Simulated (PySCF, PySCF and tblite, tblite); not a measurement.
# C₅H₅BCl₂: a path driven as a shift of bonds, and NMR exchange, part 4 of 4

PySCF and tblite. Atoms count from 0.

### Step 20. Single-point energy, saddle of leg 1: HF/pcSseg-1

The job: settings as JSON, then the geometry in Å.

```
{"job": {"kind": "sp", "xc": "HF", "basis": "pcSseg-1", "pop": false}, "charge": 0, "multiplicity": 1}
Cl     2.730877     1.401009    -0.463197
B      1.416131     0.204117    -0.329243
Cl     1.851201    -1.467324    -0.730687
C      0.200199     0.635583     0.828142
C     -0.162027     0.879258    -0.574940
C     -1.077345    -0.143525    -0.934355
C     -1.288253    -0.984790     0.161367
C     -0.519193    -0.519453     1.231063
H      0.638108     1.376415     1.497062
H     -0.030309     1.826452    -1.097968
H     -1.474875    -0.293575    -1.938912
H     -1.875969    -1.902530     0.153536
H     -0.408545    -1.011638     2.198131
```

The program printed:

```text
final grid: 117600 points
cycle   1  E = -1135.7420596300  dE =  2.380e+00  |g| = 5.662e-01  |ddm| = 3.328e+00
cycle   2  E = -1135.8342315058  dE = -9.217e-02  |g| = 3.209e-01  |ddm| = 9.936e-01
cycle   3  E = -1135.8597130000  dE = -2.548e-02  |g| = 8.940e-02  |ddm| = 4.452e-01
cycle   4  E = -1135.8627322253  dE = -3.019e-03  |g| = 2.959e-02  |ddm| = 1.619e-01
cycle   5  E = -1135.8630102832  dE = -2.781e-04  |g| = 7.727e-03  |ddm| = 3.801e-02
cycle   6  E = -1135.8630745222  dE = -6.424e-05  |g| = 4.791e-03  |ddm| = 1.973e-02
cycle   7  E = -1135.8631004686  dE = -2.595e-05  |g| = 1.931e-03  |ddm| = 1.554e-02
cycle   8  E = -1135.8631056873  dE = -5.219e-06  |g| = 5.981e-04  |ddm| = 8.255e-03
cycle   9  E = -1135.8631061423  dE = -4.550e-07  |g| = 1.615e-04  |ddm| = 2.594e-03
cycle  10  E = -1135.8631061681  dE = -2.580e-08  |g| = 5.265e-05  |ddm| = 5.803e-04
cycle  11  E = -1135.8631061697  dE = -1.622e-09  |g| = 1.615e-05  |ddm| = 1.087e-04
cycle  12  E = -1135.8631061699  dE = -1.742e-10  |g| = 4.613e-06  |ddm| = 3.800e-05
converged SCF energy = -1135.8631061699
```

It took 4 s on 1 thread of Arm Neoverse V1, shared host; peak memory 0.58 GiB.

In short: HOMO -9.46 eV, LUMO 1.16 eV; dipole 3.38 D.

Single-point energy, minimum 1: HF/pcSseg-1:

The job: settings as JSON, then the geometry in Å.

```
{"job": {"kind": "sp", "xc": "HF", "basis": "pcSseg-1", "pop": false}, "charge": 0, "multiplicity": 1}
Cl     2.800244     1.563956    -0.790313
B      1.558671     0.318003    -0.760695
Cl     2.055714    -1.340675    -1.014583
C      0.099192     0.571047     1.023288
C      0.061910     0.735872    -0.468522
C     -0.937518    -0.267056    -0.908995
C     -1.353912    -0.983117     0.165162
C     -0.708395    -0.469317     1.358332
H      0.705079     1.180734     1.693872
H     -0.099874     1.769260    -0.814806
H     -1.218430    -0.429494    -1.949867
H     -2.049649    -1.823391     0.145943
H     -0.862667    -0.854853     2.367683
```

The program printed:

```text
final grid: 117600 points
cycle   1  E = -1135.7688500550  dE =  2.160e+00  |g| = 5.547e-01  |ddm| = 3.289e+00
cycle   2  E = -1135.8628691133  dE = -9.402e-02  |g| = 2.852e-01  |ddm| = 8.721e-01
cycle   3  E = -1135.8843884948  dE = -2.152e-02  |g| = 8.320e-02  |ddm| = 3.745e-01
cycle   4  E = -1135.8871042142  dE = -2.716e-03  |g| = 2.313e-02  |ddm| = 1.378e-01
cycle   5  E = -1135.8872915456  dE = -1.873e-04  |g| = 6.659e-03  |ddm| = 2.975e-02
cycle   6  E = -1135.8873246206  dE = -3.308e-05  |g| = 2.390e-03  |ddm| = 1.262e-02
cycle   7  E = -1135.8873307472  dE = -6.127e-06  |g| = 8.024e-04  |ddm| = 6.579e-03
cycle   8  E = -1135.8873314230  dE = -6.757e-07  |g| = 2.646e-04  |ddm| = 2.221e-03
cycle   9  E = -1135.8873315022  dE = -7.924e-08  |g| = 1.233e-04  |ddm| = 7.395e-04
cycle  10  E = -1135.8873315139  dE = -1.167e-08  |g| = 4.486e-05  |ddm| = 2.774e-04
cycle  11  E = -1135.8873315164  dE = -2.545e-09  |g| = 2.243e-05  |ddm| = 1.343e-04
cycle  12  E = -1135.8873315169  dE = -4.945e-10  |g| = 7.690e-06  |ddm| = 6.330e-05
converged SCF energy = -1135.8873315169
```

Run time: 4 s. Hardware: 1 thread of Arm Neoverse V1, shared host; peak memory 0.58 GiB.

Key values: HOMO -8.82 eV, LUMO 2.10 eV; dipole 1.79 D.

**Single-point energy, saddle of leg 2: HF/pcSseg-1**

The job: settings as JSON, then the geometry in Å.

```
{"job": {"kind": "sp", "xc": "HF", "basis": "pcSseg-1", "pop": false}, "charge": 0, "multiplicity": 1}
Cl     2.596652     1.476469    -1.669138
B      1.568110     0.331287    -0.822038
Cl     2.195275    -1.281073    -0.562428
C      0.063625     0.508838     1.145720
C      0.129979     0.772311    -0.323251
C     -0.861114    -0.187570    -0.895458
C     -1.354978    -0.957838     0.105014
C     -0.782732    -0.526688     1.368401
H      0.649828     1.048673     1.889980
H     -0.032395     1.824006    -0.608264
H     -1.092953    -0.264635    -1.958136
H     -2.071540    -1.772799    -0.009776
H     -1.007755    -0.970982     2.339375
```

The program printed:

```text
final grid: 117600 points
cycle   1  E = -1135.7690236914  dE =  2.137e+00  |g| = 5.550e-01  |ddm| = 3.275e+00
cycle   2  E = -1135.8634157500  dE = -9.439e-02  |g| = 2.834e-01  |ddm| = 8.523e-01
cycle   3  E = -1135.8848062468  dE = -2.139e-02  |g| = 8.253e-02  |ddm| = 3.714e-01
cycle   4  E = -1135.8874818449  dE = -2.676e-03  |g| = 2.296e-02  |ddm| = 1.357e-01
cycle   5  E = -1135.8876654719  dE = -1.836e-04  |g| = 6.560e-03  |ddm| = 2.893e-02
cycle   6  E = -1135.8876962520  dE = -3.078e-05  |g| = 2.211e-03  |ddm| = 1.184e-02
cycle   7  E = -1135.8877015137  dE = -5.262e-06  |g| = 6.783e-04  |ddm| = 5.935e-03
cycle   8  E = -1135.8877020408  dE = -5.270e-07  |g| = 2.106e-04  |ddm| = 1.905e-03
cycle   9  E = -1135.8877020895  dE = -4.870e-08  |g| = 6.209e-05  |ddm| = 5.956e-04
cycle  10  E = -1135.8877020939  dE = -4.391e-09  |g| = 2.199e-05  |ddm| = 1.847e-04
cycle  11  E = -1135.8877020943  dE = -4.070e-10  |g| = 6.883e-06  |ddm| = 5.857e-05
converged SCF energy = -1135.8877020943
```

It took 4.6 s on 1 thread of Arm Neoverse V1, shared host; peak memory 0.58 GiB.

This run: HOMO -8.77 eV, LUMO 2.40 eV; dipole 1.66 D.

### Step 21. Single-point energy, minimum 2: HF/pcSseg-1

The job: settings as JSON, then the geometry in Å.

```
{"job": {"kind": "sp", "xc": "HF", "basis": "pcSseg-1", "pop": false}, "charge": 0, "multiplicity": 1}
Cl     2.114964     1.025548    -2.315788
B      1.527800     0.287447    -0.829997
Cl     2.431765    -1.058248    -0.169988
C      0.037142     0.476621     1.252785
C      0.196344     0.836238    -0.176905
C     -0.759257    -0.080926    -0.884043
C     -1.306533    -0.918712     0.035470
C     -0.819493    -0.570010     1.356631
H      0.591497     0.948694     2.064333
H      0.082589     1.903333    -0.426642
H     -0.939294    -0.070343    -1.959224
H     -2.013705    -1.722230    -0.178102
H     -1.093455    -1.086445     2.277969
```

The program printed:

```text
final grid: 117600 points
cycle   1  E = -1135.7687595508  dE =  2.159e+00  |g| = 5.548e-01  |ddm| = 3.289e+00
cycle   2  E = -1135.8628102150  dE = -9.405e-02  |g| = 2.854e-01  |ddm| = 8.727e-01
cycle   3  E = -1135.8843598998  dE = -2.155e-02  |g| = 8.321e-02  |ddm| = 3.747e-01
cycle   4  E = -1135.8870769388  dE = -2.717e-03  |g| = 2.314e-02  |ddm| = 1.379e-01
cycle   5  E = -1135.8872644367  dE = -1.875e-04  |g| = 6.662e-03  |ddm| = 2.977e-02
cycle   6  E = -1135.8872975509  dE = -3.311e-05  |g| = 2.393e-03  |ddm| = 1.264e-02
cycle   7  E = -1135.8873036912  dE = -6.140e-06  |g| = 8.042e-04  |ddm| = 6.589e-03
cycle   8  E = -1135.8873043693  dE = -6.781e-07  |g| = 2.654e-04  |ddm| = 2.226e-03
cycle   9  E = -1135.8873044490  dE = -7.976e-08  |g| = 1.240e-04  |ddm| = 7.418e-04
cycle  10  E = -1135.8873044608  dE = -1.179e-08  |g| = 4.509e-05  |ddm| = 2.788e-04
cycle  11  E = -1135.8873044634  dE = -2.570e-09  |g| = 2.253e-05  |ddm| = 1.353e-04
cycle  12  E = -1135.8873044639  dE = -5.057e-10  |g| = 7.719e-06  |ddm| = 6.370e-05
converged SCF energy = -1135.8873044639
```

Run time: 4 s. Hardware: 1 thread of Arm Neoverse V1, shared host; peak memory 0.58 GiB.

In short: HOMO -8.82 eV, LUMO 2.09 eV; dipole 1.79 D.

Single-point energy, saddle of leg 3: HF/pcSseg-1:

The job: settings as JSON, then the geometry in Å.

```
{"job": {"kind": "sp", "xc": "HF", "basis": "pcSseg-1", "pop": false}, "charge": 0, "multiplicity": 1}
Cl     1.873056     0.743344    -2.360799
B      1.156678     0.006393    -0.903888
Cl     2.128968    -1.251338    -0.118378
C     -0.075975     0.627491     1.286480
C      0.070244     1.059208    -0.057306
C     -0.576608     0.037635    -0.892299
C     -1.074263    -0.948907    -0.002037
C     -0.767892    -0.586240     1.312153
H      0.368295     1.126237     2.148779
H      0.291820     2.077495    -0.376819
H     -0.904297     0.188345    -1.920861
H     -1.538800    -1.885524    -0.312930
H     -0.951225    -1.194139     2.197907
```

The program printed:

```text
final grid: 117600 points
cycle   1  E = -1135.7420558670  dE =  2.380e+00  |g| = 5.662e-01  |ddm| = 3.328e+00
cycle   2  E = -1135.8342271831  dE = -9.217e-02  |g| = 3.209e-01  |ddm| = 9.936e-01
cycle   3  E = -1135.8597104555  dE = -2.548e-02  |g| = 8.940e-02  |ddm| = 4.452e-01
cycle   4  E = -1135.8627295312  dE = -3.019e-03  |g| = 2.958e-02  |ddm| = 1.619e-01
cycle   5  E = -1135.8630075162  dE = -2.780e-04  |g| = 7.726e-03  |ddm| = 3.800e-02
cycle   6  E = -1135.8630717427  dE = -6.423e-05  |g| = 4.790e-03  |ddm| = 1.973e-02
cycle   7  E = -1135.8630976823  dE = -2.594e-05  |g| = 1.931e-03  |ddm| = 1.554e-02
cycle   8  E = -1135.8631028996  dE = -5.217e-06  |g| = 5.980e-04  |ddm| = 8.254e-03
cycle   9  E = -1135.8631033545  dE = -4.549e-07  |g| = 1.614e-04  |ddm| = 2.594e-03
cycle  10  E = -1135.8631033803  dE = -2.580e-08  |g| = 5.259e-05  |ddm| = 5.803e-04
cycle  11  E = -1135.8631033819  dE = -1.602e-09  |g| = 1.612e-05  |ddm| = 1.086e-04
cycle  12  E = -1135.8631033821  dE = -1.837e-10  |g| = 4.591e-06  |ddm| = 3.796e-05
converged SCF energy = -1135.8631033821
```

Wall time 3.9 s (1 thread of Arm Neoverse V1, shared host); peak memory 0.58 GiB.

Key values: HOMO -9.46 eV, LUMO 1.16 eV; dipole 3.38 D.

### Step 22. Second level: HF/pcSseg-1 + D3(BJ)

The job: settings as JSON, then the geometry in Å.

```
{"job": {"smiles": "ClB(Cl)C1C=CC=C1", "charge": 0, "mult": 1, "motion": "shift", "what": "1,3-shift of an allyl metalloid", "atoms": [1, 3, 5], "drives": [{"terms": [["d", [1, 3], 1], ["d", [1, 5], -1]], "neg": true, "n": 14}], "study": "path", "level": {"kind": "nmr", "xc": "HF", "basis": "pcSseg-1", "wide": true}, "fields": [100, 270, 600], "first": 3, "seed": 256, "refine": {"xc": "PBE0", "basis": "def2-SVP"}, "kind": "pathvar"}, "charge": 0, "multiplicity": 1}
Cl     3.074402     1.407827     0.072668
B      1.861178     0.190127     0.046517
Cl     2.258371    -1.355797    -0.579149
C      0.371129     0.524286     0.520160
C     -0.396784     0.848629    -0.735140
C     -1.375918    -0.053145    -0.903434
C     -1.367836    -0.982495     0.199060
C     -0.382245    -0.654129     1.047652
H      0.360278     1.363686     1.218277
H     -0.145439     1.676160    -1.371383
H     -2.083084    -0.084001    -1.712704
H     -2.063737    -1.794617     0.306222
H     -0.111963    -1.150012     1.960986
```

The program printed:

```text
stationary points (kcal/mol above the start)
  n  kind          group   xTB      DFT    lowest mode
  0  minimum      C1       0.00     0.00      22.5
  1  saddle       Cs       4.65    14.39    -166.0
  2  intermediate C1       0.00    -0.01      24.1
  3  saddle       Cs       0.08     0.18     -18.1
  4  intermediate C1       0.00     0.01      22.6
  5  saddle       Cs       4.65    14.38    -166.0
  6  minimum      C1      -0.00     0.00      22.3

GFN2-xTB energies: T/K, barrier G, reaction G (kcal/mol), k forward, k back (1/s)
 150.00     4.39    -0.00    6.2e+05   6.19e+05
 200.00     4.53    -0.00   2.32e+07   2.32e+07
 250.00     4.67    -0.00   2.15e+08   2.14e+08
 298.15     4.80    -0.00   9.36e+08   9.34e+08
 350.00     4.94    -0.00   2.98e+09   2.97e+09
 400.00     5.08    -0.00   6.97e+09   6.95e+09
 500.00     5.35    -0.00   2.37e+10   2.36e+10

PBE0-D3(BJ)/def2-SVP energies: T/K, barrier G, reaction G (kcal/mol), k forward, k back (1/s)
 150.00     2.86    -0.00   1.07e+08   1.07e+08
 200.00     3.00    -0.00    1.1e+09    1.1e+09
 250.00     3.13    -0.00   4.69e+09   4.67e+09
 298.15     3.27    -0.00   1.23e+10   1.22e+10
 350.00     3.41    -0.00   2.62e+10   2.61e+10
 400.00     3.54    -0.00   4.58e+10   4.57e+10
 500.00     3.81    -0.00   1.03e+11   1.02e+11

B3LYP/pcSseg-1 + D3(BJ) energies: T/K, barrier G, reaction G (kcal/mol), k forward, k back (1/s)
 150.00     6.98    -0.00        107        107
 200.00     7.12    -0.00   3.49e+04   3.49e+04
 250.00     7.26    -0.00   1.19e+06   1.18e+06
 298.15     7.39    -0.00    1.2e+07    1.2e+07
 350.00     7.53    -0.00   7.28e+07   7.26e+07
 400.00     7.66    -0.00   2.71e+08   2.71e+08
 500.00     7.93    -0.00   1.78e+09   1.77e+09

HF/pcSseg-1 + D3(BJ) energies: T/K, barrier G, reaction G (kcal/mol), k forward, k back (1/s)
 150.00    14.13    -0.00   4.05e-09   4.04e-09
 200.00    14.27    -0.00   0.000533   0.000532
 250.00    14.41    -0.00      0.663      0.662
 298.15    14.54    -0.00       68.4       68.3
 350.00    14.68    -0.00   2.49e+03   2.48e+03
 400.00    14.82    -0.00   3.35e+04   3.34e+04
 500.00    15.08    -0.00   1.33e+06   1.33e+06
```

Barriers by level (kcal/mol; entropies in cal/(mol K)). Zero-point and thermal terms come from xTB in every row. ΔG‡ leaves symmetry out; the rate counts one path and all 3 saddles; effective ΔG‡, where given, is the barrier that would give that rate by Eyring's equation alone:

| level | ΔE‡ | with zero-point | ΔH‡ | ΔS‡ | ΔG‡ (298 K) | ΔE of reaction | k at 298 K (1/s) | effective ΔG‡ |
| --- | --- | --- | --- | --- | --- | --- | --- | --- |
| GFN2-xTB | 4.65 | 4.04 | 3.58 | -4.1 | 4.80 | 0.00 | 9.4e+08 | 5.21 |
| PBE0-D3(BJ)/def2-SVP | 3.11 | 2.50 | 2.04 | -4.1 | 3.27 | 0.00 | 1.2e+10 | 3.69 |
| B3LYP/pcSseg-1 + D3(BJ) | 7.24 | 6.62 | 6.16 | -4.1 | 7.39 | 0.00 | 1.2e+07 | 7.80 |
| HF/pcSseg-1 + D3(BJ) | 14.39 | 13.77 | 13.31 | -4.1 | 14.54 | 0.00 | 68 | 14.95 |

### Step 23. Summary of results

What follows sums up all 4 parts.

```
                         quantity                              value
barrier (B3LYP/pcSseg-1 + D3(BJ))   ΔE‡ 7.2, ΔG‡(298 K) 7.4 kcal/mol
               barrier (GFN2-xTB)                   ΔE‡ 4.7 kcal/mol
                    rate at 298 K                        1.2e+07 s⁻¹
                  end of the path  the start, renumbered or mirrored
            coalescence of 13C C3                   198 K at 600 MHz
```

DFT puts the top 7.2 kcal/mol above the start (xTB: 4.7); the rate from the DFT barrier is 1.2e+07 s⁻¹ at 298 K. An error of 1.4 kcal/mol changes that rate tenfold. The 13C lines of C3 and its partners, 12594 Hz apart at 600 MHz, merge at 198 K, so by this path alone the exchange at 298 K is fast for them; other paths were not followed. HF/pcSseg-1 + D3(BJ) moves the barrier from 7.2 to 14.4 kcal/mol.
